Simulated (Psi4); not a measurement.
# GeH3 (SMILES [GeH3]): UPBE/def2-TZVPP, part 2 of 2

Psi4 1.11. The steps go on from the part before.

## 3. The quartet

The input, calc.inp:

```
memory 2200 MB

molecule {
  0 4
  Ge     0.214600    -0.125900    -0.249400
  H      1.055000     0.109600     1.018300
  H     -0.882800    -1.175900    -0.000100
  H     -0.386800     1.192200    -0.768800
  symmetry c1
}

set {
  basis                def2-TZVPP
  reference            uks
  puream               true
  e_convergence        1e-09
  d_convergence        1e-08
  scf_type             pk
  dft_radial_points    99
  dft_spherical_points 590
  maxiter              100
}

gradient('pbe')
print_variables()
```

The run is started by

```bash
$ psi4 calc.inp calc.out -n 1
```

calc.out:

```text
Psi4 1.11 release

gradient() will perform analytic gradient computation.

   => Loading Basis Set <=

    Name: DEF2-TZVPP
    Role: ORBITAL
    Keyword: BASIS

         ---------------------------------------------------------
                                   SCF
                              UKS Reference
                        1 Threads,   2098 MiB Core
         ---------------------------------------------------------

  ==> Geometry <==

    Molecular point group: c1
    Full point group: C1

    Geometry (in Angstrom), charge = 0, multiplicity = 4:

       Center              X                  Y                   Z               Mass
    ------------   -----------------  -----------------  -----------------  -----------------
         GE           0.011243367480    -0.006596178778    -0.013066616260    73.921177761000
         H            0.851643367480     0.228903821222     1.254633383740     1.007825032230
         H           -1.086156632520    -1.056596178778     0.236233383740     1.007825032230
         H           -0.590156632520     1.311503821222    -0.532466616260     1.007825032230

  Running in c1 symmetry.

  Rotational constants: A =      4.33544  B =      4.33525  C =      2.59543 [cm^-1]
  Rotational constants: A = 129973.11972  B = 129967.64941  C =  77809.04511 [MHz]
  Nuclear repulsion =   33.632092845179443

  Charge       = 0
  Multiplicity = 4
  Electrons    = 35
  Nalpha       = 19
  Nbeta        = 16

  ==> Algorithm <==

  SCF Algorithm Type is PK.
  DIIS enabled.
  MOM disabled.
  Fractional occupation disabled.
  Guess Type is SAD.
  Energy threshold   = 1.00e-09
  Density threshold  = 1.00e-08
  Integral threshold = 1.00e-12

  ==> Primary Basis <==

  Basis Set: DEF2-TZVPP
    Blend: DEF2-TZVPP
    Number of shells: 34
    Number of basis functions: 90
    Number of Cartesian functions: 100
    Spherical Harmonics?: true
    Max angular momentum: 3

  ==> DFT Potential <==

   => LibXC <=

    Version 7.1.2

   => Composite Functional: PBE <=

    PBE GGA Exchange-Correlation Functional

    Deriv               =              1
    GGA                 =           TRUE
    Meta                =          FALSE

    Exchange Hybrid     =          FALSE
    MP2 Hybrid          =          FALSE

   => Exchange Functionals <=

    1.0000     XC_GGA_X_PBE

   => Correlation Functionals <=

    1.0000     XC_GGA_C_PBE

   => LibXC Density Thresholds  <==

    XC_GGA_C_PBE:  1.00E-12
    XC_GGA_X_PBE:  1.00E-15

   => Molecular Quadrature <=

    Radial Scheme          =       TREUTLER
    Pruning Scheme         =           NONE
    Nuclear Scheme         =       TREUTLER

    Blocking Scheme        =         OCTREE
    BS radius alpha        =              1
    Pruning alpha          =              1
    Radial Points          =             99
    Spherical Points       =            590
    Total Points           =         222755
    Total Blocks           =           1654
    Max Points             =            256
    Max Functions          =             90
    Weights Tolerance      =       1.00E-15

  ==> Integral Setup <==

  Using in-core PK algorithm.
   Calculation information:
      Number of atoms:                   4
      Number of AO shells:              34
      Number of primitives:             62
      Number of atomic orbitals:       100
      Number of basis functions:        90

      Integral cutoff                 1.00e-12
      Number of threads:                 1

  Performing in-core PK
  Using 16773120 doubles for integral storage.
  We computed 177285 shell quartets total.
  Whereas there are 177310 unique shell quartets.

  ==> DiskJK: Disk-Based J/K Matrices <==

    J tasked:                  Yes
    K tasked:                   No
    wK tasked:                  No
    Memory [MiB]:             1061
    Schwarz Cutoff:          1E-12

  Cached 100.0% of DFT collocation blocks in 0.500 [GiB].

  Minimum eigenvalue in the overlap matrix is 6.3347421366E-03.
  Reciprocal condition number of the overlap matrix is 1.3641406650E-03.
    Using symmetric orthogonalization.

  ==> Pre-Iterations <==

  SCF Guess: Superposition of Atomic Densities via on-the-fly atomic UHF (no occupation information).

   -------------------------
    Irrep   Nso     Nmo
   -------------------------
     A         90      90
   -------------------------
    Total      90      90
   -------------------------

  ==> Iterations <==

                        Total Energy        Delta E     RMS |[F,P]|

   @UKS iter SAD: -2075.34819641480863   -2.07535e+03   0.00000e+00
   @UKS iter   1: -2076.43483201799836   -1.08664e+00   3.56240e-02 ADIIS/DIIS
   @UKS iter   2: -2054.22642550803266    2.22084e+01   1.32026e-01 ADIIS
   @UKS iter   3: -2076.79590178786020   -2.25695e+01   3.50886e-02 ADIIS/DIIS
   @UKS iter   4: -2078.04662944835536   -1.25073e+00   3.18629e-03 ADIIS/DIIS
   @UKS iter   5: -2077.89317128526636    1.53458e-01   5.11702e-03 ADIIS/DIIS
   @UKS iter   6: -2078.09942204950039   -2.06251e-01   1.84700e-03 ADIIS/DIIS
   @UKS iter   7: -2078.12693498209865   -2.75129e-02   9.09579e-04 ADIIS/DIIS
   @UKS iter   8: -2078.07767623529116    4.92587e-02   2.37077e-03 ADIIS/DIIS
   @UKS iter   9: -2078.13301158132981   -5.53353e-02   5.09733e-04 ADIIS/DIIS
   @UKS iter  10: -2078.13212179952052    8.89782e-04   6.68636e-04 ADIIS/DIIS
   @UKS iter  11: -2078.13498532711674   -2.86353e-03   4.34313e-04 ADIIS/DIIS
   @UKS iter  12: -2078.13609932441113   -1.11400e-03   3.97244e-04 ADIIS/DIIS
   @UKS iter  13: -2078.13733057542458   -1.23125e-03   2.25468e-04 ADIIS/DIIS
   @UKS iter  14: -2078.13781737644376   -4.86801e-04   1.00874e-04 ADIIS/DIIS
   @UKS iter  15: -2078.13791822703388   -1.00851e-04   3.10909e-05 DIIS
   @UKS iter  16: -2078.13792498877592   -6.76174e-06   1.50074e-05 DIIS
   @UKS iter  17: -2078.13792661996376   -1.63119e-06   7.29527e-06 DIIS
   @UKS iter  18: -2078.13792703641820   -4.16454e-07   2.88185e-06 DIIS
   @UKS iter  19: -2078.13792710914095   -7.27227e-08   7.24707e-07 DIIS
   @UKS iter  20: -2078.13792711391034   -4.76939e-09   1.59771e-07 DIIS
   @UKS iter  21: -2078.13792711413726   -2.26919e-10   5.35120e-08 DIIS
   @UKS iter  22: -2078.13792711416681   -2.95586e-11   8.71265e-09 DIIS
  Energy and wave function converged.

  ==> Post-Iterations <==

   Electrons on quadrature grid:
      Nalpha   =   18.9999999617 ; deviation = -3.829e-08
      Nbeta    =   16.0000000035 ; deviation = 3.483e-09
      Ntotal   =   34.9999999652 ; deviation = -3.480e-08

   @Spin Contamination Metric:   2.940402477E-03
   @S^2 Expected:                3.750000000E+00
   @S^2 Observed:                3.752940402E+00
   @S   Expected:                1.500000000E+00
   @S   Observed:                1.500000000E+00

    Orbital Energies [Eh]
    ---------------------

    Alpha Occupied:

       1A   -397.090064     2A    -49.198154     3A    -43.813434
       4A    -43.810924     5A    -43.810055     6A     -6.001869
       7A     -4.223488     8A     -4.215022     9A     -4.213297
      10A     -1.131404    11A     -1.126953    12A     -1.126810
      13A     -1.119306    14A     -1.119166    15A     -0.561994
      16A     -0.398062    17A     -0.351231    18A     -0.223462
      19A     -0.050604

    Alpha Virtual:

      20A     -0.017451    21A     -0.014211    22A      0.090597
      23A      0.113322    24A      0.117815    25A      0.130318
      26A      0.151911    27A      0.231729    28A      0.266371
      29A      0.301243    30A      0.307543    31A      0.350690
      32A      0.417470    33A      0.428056    34A      0.526559
      35A      0.581744    36A      0.606705    37A      0.701384
      38A      0.741827    39A      0.745057    40A      0.806732
      41A      0.823643    42A      0.841222    43A      0.930444
      44A      0.941468    45A      1.047284    46A      1.098281
      47A      1.132966    48A      1.132973    49A      1.232054
      50A      1.244261    51A      1.275202    52A      1.374394
      53A      1.397921    54A      1.401235    55A      2.202735
      56A      2.268204    57A      2.306350    58A      2.477970
      59A      2.486932    60A      2.502101    61A      2.560192
      62A      2.567498    63A      2.995764    64A      3.014788
      65A      3.058240    66A      3.153373    67A      3.169438
      68A      3.181064    69A      3.306700    70A      3.373873
      71A      3.405028    72A      3.421311    73A      3.468190
      74A      3.482338    75A      3.519279    76A      3.606272
      77A      3.620493    78A      3.634624    79A      3.760213
      80A      3.791385    81A      3.809533    82A      3.868516
      83A      3.932661    84A      3.956983    85A      4.160275
      86A      4.291297    87A      4.325083    88A      4.827093
      89A      4.860097    90A      6.214219

    Beta Occupied:

       1A   -397.087722     2A    -49.196874     3A    -43.810842
       4A    -43.808986     5A    -43.808495     6A     -5.998321
       7A     -4.219448     8A     -4.211047     9A     -4.209217
      10A     -1.123519    11A     -1.122117    12A     -1.118404
      13A     -1.112320    14A     -1.112167    15A     -0.499596
      16A     -0.319468

    Beta Virtual:

      17A     -0.301378    18A     -0.148274    19A      0.013647
      20A      0.023563    21A      0.040722    22A      0.147874
      23A      0.155137    24A      0.160638    25A      0.173941
      26A      0.188613    27A      0.283708    28A      0.322162
      29A      0.337786    30A      0.348301    31A      0.389682
      32A      0.468050    33A      0.480098    34A      0.583813
      35A      0.654737    36A      0.663944    37A      0.765440
      38A      0.784798    39A      0.786260    40A      0.880278
      41A      0.889945    42A      0.901365    43A      0.993298
      44A      0.999377    45A      1.122992    46A      1.160603
      47A      1.194226    48A      1.202449    49A      1.302327
      50A      1.311795    51A      1.323449    52A      1.441537
      53A      1.442269    54A      1.449831    55A      2.305571
      56A      2.324458    57A      2.376721    58A      2.518433
      59A      2.519035    60A      2.562478    61A      2.603120
      62A      2.608120    63A      3.081704    64A      3.109672
      65A      3.127424    66A      3.232898    67A      3.250874
      68A      3.255663    69A      3.382252    70A      3.473123
      71A      3.479441    72A      3.510988    73A      3.533305
      74A      3.561480    75A      3.582170    76A      3.675404
      77A      3.707267    78A      3.710591    79A      3.856657
      80A      3.874838    81A      3.883733    82A      3.945769
      83A      4.010935    84A      4.038764    85A      4.252146
      86A      4.360200    87A      4.382513    88A      4.894353
      89A      4.904391    90A      6.244917

    Final Occupation by Irrep:
              A
    DOCC [    16 ]
    SOCC [     3 ]
    NA   [    19 ]
    NB   [    16 ]

  @UKS Final Energy: -2078.13792711416681

   => Energetics <=

    Nuclear Repulsion Energy =             33.6320928451794430
    One-Electron Energy =               -2961.4516825222144689
    Two-Electron Energy =                 929.4105633644993532
    DFT Exchange-Correlation Energy =     -79.7289008016314824
    Empirical Dispersion Energy =           0.0000000000000000
    VV10 Nonlocal Energy =                  0.0000000000000000
    Total Energy =                      -2078.1379271141668141

  UHF NO Occupations:
  HONO-2 :   17  A 1.0000000
  HONO-1 :   18  A 1.0000000
  HONO-0 :   19  A 1.0000000
  LUNO+0 :   20  A 0.0009708
  LUNO+1 :   21  A 0.0003671
  LUNO+2 :   22  A 0.0000446
  LUNO+3 :   23  A 0.0000389

Computation Completed

Properties will be evaluated at   0.000000,   0.000000,   0.000000 [a0]

Properties computed using the SCF density matrix

 Multipole Moments:

 ------------------------------------------------------------------------------------
     Multipole            Electronic (a.u.)      Nuclear  (a.u.)        Total (a.u.)
 ------------------------------------------------------------------------------------

 L = 1.  Multiply by 2.5417464519 to convert [e a0] to [Debye]
 Dipole X            :          1.0329376           -0.8784999            0.1544377
 Dipole Y            :         -0.5212484            0.5153921           -0.0058563
 Dipole Z            :         -0.9393857            1.0209594            0.0815736
 Magnitude           :                                                    0.1747557

 ------------------------------------------------------------------------------------

	total time  =         15 seconds =       0.25 minutes

         ------------------------------------------------------------
                                   SCF GRAD
         ------------------------------------------------------------

  ==> Geometry <==

    Molecular point group: c1
    Full point group: C1

    Geometry (in Angstrom), charge = 0, multiplicity = 4:

       Center              X                  Y                   Z               Mass
    ------------   -----------------  -----------------  -----------------  -----------------
         GE           0.011243367480    -0.006596178778    -0.013066616260    73.921177761000
         H            0.851643367480     0.228903821222     1.254633383740     1.007825032230
         H           -1.086156632520    -1.056596178778     0.236233383740     1.007825032230
         H           -0.590156632520     1.311503821222    -0.532466616260     1.007825032230

  Nuclear repulsion =   33.632092845179443

  ==> Basis Set <==

  Basis Set: DEF2-TZVPP
    Blend: DEF2-TZVPP
    Number of shells: 34
    Number of basis functions: 90
    Number of Cartesian functions: 100
    Spherical Harmonics?: true
    Max angular momentum: 3

  ==> DirectJKGrad: Integral-Direct SCF Gradients <==

    Gradient:                    1
    J tasked:                  Yes
    K tasked:                   No
    wK tasked:                  No
    Integrals threads:           1
    Schwarz Cutoff:          1E-12

  ==> DFT Potential <==

   => LibXC <=

    Version 7.1.2

   => Composite Functional: PBE <=

    PBE GGA Exchange-Correlation Functional

    Deriv               =              1
    GGA                 =           TRUE
    Meta                =          FALSE

    Exchange Hybrid     =          FALSE
    MP2 Hybrid          =          FALSE

   => Exchange Functionals <=

    1.0000     XC_GGA_X_PBE

   => Correlation Functionals <=

    1.0000     XC_GGA_C_PBE

   => LibXC Density Thresholds  <==

    XC_GGA_C_PBE:  1.00E-12
    XC_GGA_X_PBE:  1.00E-15

   => Molecular Quadrature <=

    Radial Scheme          =       TREUTLER
    Pruning Scheme         =           NONE
    Nuclear Scheme         =       TREUTLER

    Blocking Scheme        =         OCTREE
    BS radius alpha        =              1
    Pruning alpha          =              1
    Radial Points          =             99
    Spherical Points       =            590
    Total Points           =         222755
    Total Blocks           =           1654
    Max Points             =            256
    Max Functions          =             90
    Weights Tolerance      =       1.00E-15

  -Total Gradient:
     Atom            X                  Y                   Z
    ------   -----------------  -----------------  -----------------
       1        0.063108860645     0.014627278057     0.085774095959
       2       -0.079505780237    -0.017135222058    -0.104069988077
       3        0.013854415082     0.028247695610     0.000388035958
       4        0.002542374756    -0.025739582203     0.017908129769

	total time  =          4 seconds =       0.07 minutes

  Variable Map:
  ----------------------------------------------------------------------------
  "CURRENT ENERGY"              =>   -2078.137927114167
  "CURRENT REFERENCE ENERGY"    =>   -2078.137927114167
  "DD SOLVATION ENERGY"         =>       0.000000000000
  "DFT FUNCTIONAL TOTAL ENERGY" =>   -2078.137927114167
  "DFT TOTAL ENERGY"            =>   -2078.137927114167
  "DFT VV10 ENERGY"             =>       0.000000000000
  "DFT XC ENERGY"               =>     -79.728900801631
  "GRID ELECTRONS ALPHA"        =>      18.999999961713
  "GRID ELECTRONS BETA"         =>      16.000000003483
  "GRID ELECTRONS TOTAL"        =>      34.999999965196
  "NUCLEAR REPULSION ENERGY"    =>      33.632092845179
  "ONE-ELECTRON ENERGY"         =>   -2961.451682522214
  "PCM POLARIZATION ENERGY"     =>       0.000000000000
  "PE ENERGY"                   =>       0.000000000000
  "SCF ITERATION ENERGY"        =>   -2078.137927114167
  "SCF ITERATIONS"              =>      22.000000000000
  "SCF TOTAL ENERGY"            =>   -2078.137927114167
  "TWO-ELECTRON ENERGY"         =>     929.410563364499
  "XC GRID RADIAL POINTS"       =>      99.000000000000
  "XC GRID SPHERICAL POINTS"    =>     590.000000000000
  "XC GRID TOTAL POINTS"        =>  222755.000000000000

  Array Variable Map:
  ----------------------------------------------------------------------------
  "CURRENT DIPOLE"              =>       0.154437674019 ... 0.081573630841 1 by 3
  "CURRENT GRADIENT"            =>       0.063108860645 ... 0.017908129769 4 by 3
  "DFT TOTAL GRADIENT"          =>       0.063108860645 ... 0.017908129769 4 by 3
  "SCF DIPOLE"                  =>       0.154437674019 ... 0.081573630841 1 by 3
  "SCF TOTAL ENERGIES"          =>   -2075.348196414809 ... -2078.137927114167 1 by 23
  "SCF TOTAL GRADIENT"          =>       0.063108860645 ... 0.017908129769 4 by 3

    Psi4 run time: 0:00:18.50
```

Wall time 20 s (1 thread of Intel Xeon 6975P-C (Granite Rapids), shared host); peak memory 0.89 GiB.

## 4. Summary of results

This closing draws on all 2 parts.

Level: UPBE/def2-TZVPP.

| quantity | value |
| --- | --- |
| doublet: total energy | -2078.42176 Eh |
| doublet: dipole moment | 0.03 D |
| doublet: HOMO energy (highest over α and β) | -5.21 eV |
| doublet: LUMO energy (lowest over α and β) | -3.72 eV |
| doublet: ⟨S²⟩ | 0.752 |
| doublet: largest force on an atom | 0.168 eV/Å |
| quartet: total energy | -2078.13793 Eh |
| quartet: dipole moment | 0.44 D |
| quartet: HOMO energy (highest over α and β) | -1.38 eV |
| quartet: ⟨S²⟩ | 3.753 |
| quartet: largest force on an atom | 6.792 eV/Å |
| vertical energy of the quartet above the doublet | 7.723 eV |

**Reading.** At this shape the quartet lies 7.72 eV (178 kcal/mol) above the doublet.
